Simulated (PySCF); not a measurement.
**C2H8BS− (SMILES [BH3-]SCC): MP2/STO-3G**

Aim: the vertical singlet–triplet gap of C2H8BS− at MP2/STO-3G, from 2 runs. The job is set up through a Python script.

The results are computed with PySCF 2.14.0.

## Step 1: The structure to begin with

The species is C2H8BS− (12 atoms), meant as a singlet with charge -1. As SMILES, `[BH3-]SCC`. Geometry: relaxed at GFN2-xTB. This is one conformer, not always the lowest.

Bond lengths: B1–S2 1.953 Å, S2–C3 1.827 Å, C3–C4 1.519 Å, B1–H5 1.211 Å, B1–H6 1.203 Å, B1–H7 1.211 Å, C3–H8 1.093 Å, C3–H9 1.093 Å, C4–H10 1.088 Å, C4–H11 1.089 Å, C4–H12 1.094 Å. Some angles: B1–S2–C3 99.5°, S2–C3–C4 112.1°, S2–B1–H5 106.7°, S2–B1–H6 106.3°, S2–B1–H7 108.0°, S2–C3–H8 107.1°, S2–C3–H9 107.2°, C4–C3–H8 110.6°, C4–C3–H9 110.5°, C3–C4–H10 109.2°.

## Step 2: A single-point energy at MP2/STO-3G

run.py reads:

```python
# [BH3-]SCC
from pyscf import gto, mp

mol = gto.M(
    atom=[
    ('B', (0.326050, 1.938020, -0.007080)),
    ('S', (-0.104880, 0.639300, 1.386610)),
    ('C', (-0.772580, -0.707000, 0.348390)),
    ('C', (0.327720, -1.556550, -0.264210)),
    ('H', (-0.701830, 2.156840, -0.609100)),
    ('H', (0.734960, 2.917290, 0.558820)),
    ('H', (1.171910, 1.451300, -0.724710)),
    ('H', (-1.418110, -1.315970, 0.987030)),
    ('H', (-1.377680, -0.242500, -0.434010)),
    ('H', (0.979910, -0.922670, -0.861250)),
    ('H', (0.922360, -2.017200, 0.522860)),
    ('H', (-0.087840, -2.340880, -0.903350)),
],
    spin=0,
    max_memory=1860,
    verbose=3,
    charge=-1,
    basis='sto-3g',
)

calc0 = mol.RHF()
calc0.conv_tol = 1e-10
calc0.kernel()
if not calc0.converged:
    calc0 = calc0.newton().run(calc0.mo_coeff, calc0.mo_occ)

pt = mp.MP2(calc0, frozen=8).run()
etot = pt.e_tot
print('E(%s) = %.9f' % ('MP2', etot))
```

The run is started by

```
$ OMP_NUM_THREADS=1 python run.py
```

The program printed:

```text
converged SCF energy = -496.931459648888
E(RMP2) = -497.098702860794  E_corr = -0.167243211906583
E(SCS-RMP2) = -497.11907029325  E_corr = -0.187610644362184
E(MP2) = -497.098702861
```

Run time: 0.78 s. Hardware: 1 thread of Arm Neoverse V2, shared host; peak memory 0.12 GiB.

## Step 3: The triplet at the same level

input.py reads:

```python
from pyscf import gto, mp

mol = gto.Mole()
mol.atom = '''
B      0.616145     3.662327    -0.013379
S     -0.198194     1.208102     2.620313
C     -1.459965    -1.336036     0.658362
C      0.619301    -2.941453    -0.499285
H     -1.326266     4.075837    -1.151032
H      1.388873     5.512879     1.056017
H      2.214589     2.742560    -1.369503
H     -2.679840    -2.486823     1.865216
H     -2.603438    -0.458259    -0.820160
H      1.851762    -1.743594    -1.627527
H      1.743008    -3.811956     0.988062
H     -0.165994    -4.423622    -1.707084
'''
mol.unit = 'bohr'
mol.verbose = 3
mol.max_memory = 1860
mol.charge = -1
mol.spin = 2
mol.basis = 'sto-3g'
mol.build()

mf = mol.UHF()
mf.conv_tol = 1e-10
mf.kernel()
if not mf.converged:
    mf = mf.newton().run(mf.mo_coeff, mf.mo_occ)

pt = mp.MP2(mf, frozen=8).run()
energy = pt.e_tot
print('E(%s) = %.9f' % ('MP2', energy))
```

The run is started by

```
$ OMP_NUM_THREADS=1 python input.py
```

The program printed:

```text
WARN: HOMO 0.277195158058413 >= LUMO -0.208149670727609

converged SCF energy = -496.686883804238  <S^2> = 2.0146526  2S+1 = 3.0097525
E(UMP2) = -496.834254876331  E_corr = -0.147371072093478
E(SCS-UMP2) = -496.852471102624  E_corr = -0.165587298386649
E(MP2) = -496.834254876
```

Wall time 0.82 s (1 thread of Arm Neoverse V2, shared host); peak memory 0.12 GiB.

## Step 4: What came out

At MP2/STO-3G, 8 core orbitals frozen:

| quantity | value |
| --- | --- |
| singlet: total energy | -497.09870 Eh |
| singlet: HOMO energy (Hartree–Fock orbitals) | 0.55 eV |
| singlet: LUMO energy (Hartree–Fock orbitals) | 19.00 eV |
| singlet: HOMO–LUMO gap (to an unbound level, set by the basis) | 18.45 eV |
| singlet: correlation energy (8 core orbitals frozen) | -167.2 mEh |
| triplet: total energy | -496.83425 Eh |
| triplet: HOMO energy (Hartree–Fock orbitals) (highest over α and β) | 7.04 eV |
| triplet: LUMO energy (Hartree–Fock orbitals) (lowest over α and β) | 12.33 eV |
| triplet: correlation energy (8 core orbitals frozen) | -147.4 mEh |
| triplet: ⟨S²⟩ of the reference determinant | 2.015 |
| vertical energy of the triplet above the singlet | 7.196 eV |

What this shows: At this shape the triplet lies 7.20 eV (694 kJ/mol) above the singlet. For an anion a state so high probably lies above electron detachment. In a minimal basis such a difference can be off by several eV, whatever the method. The HOMO (singlet) lies at positive energy, 0.55 eV: the electron is unbound at this level or held by a compact basis; values depend on the basis. Mulliken charges (triplet) of the mean-field density run from -0.22 on C3 to +0.06 on S2; they depend strongly on the basis. The HOMO (triplet) lies at positive energy, 7.04 eV: the electron is unbound at this level or held by a compact basis; values depend on the basis.
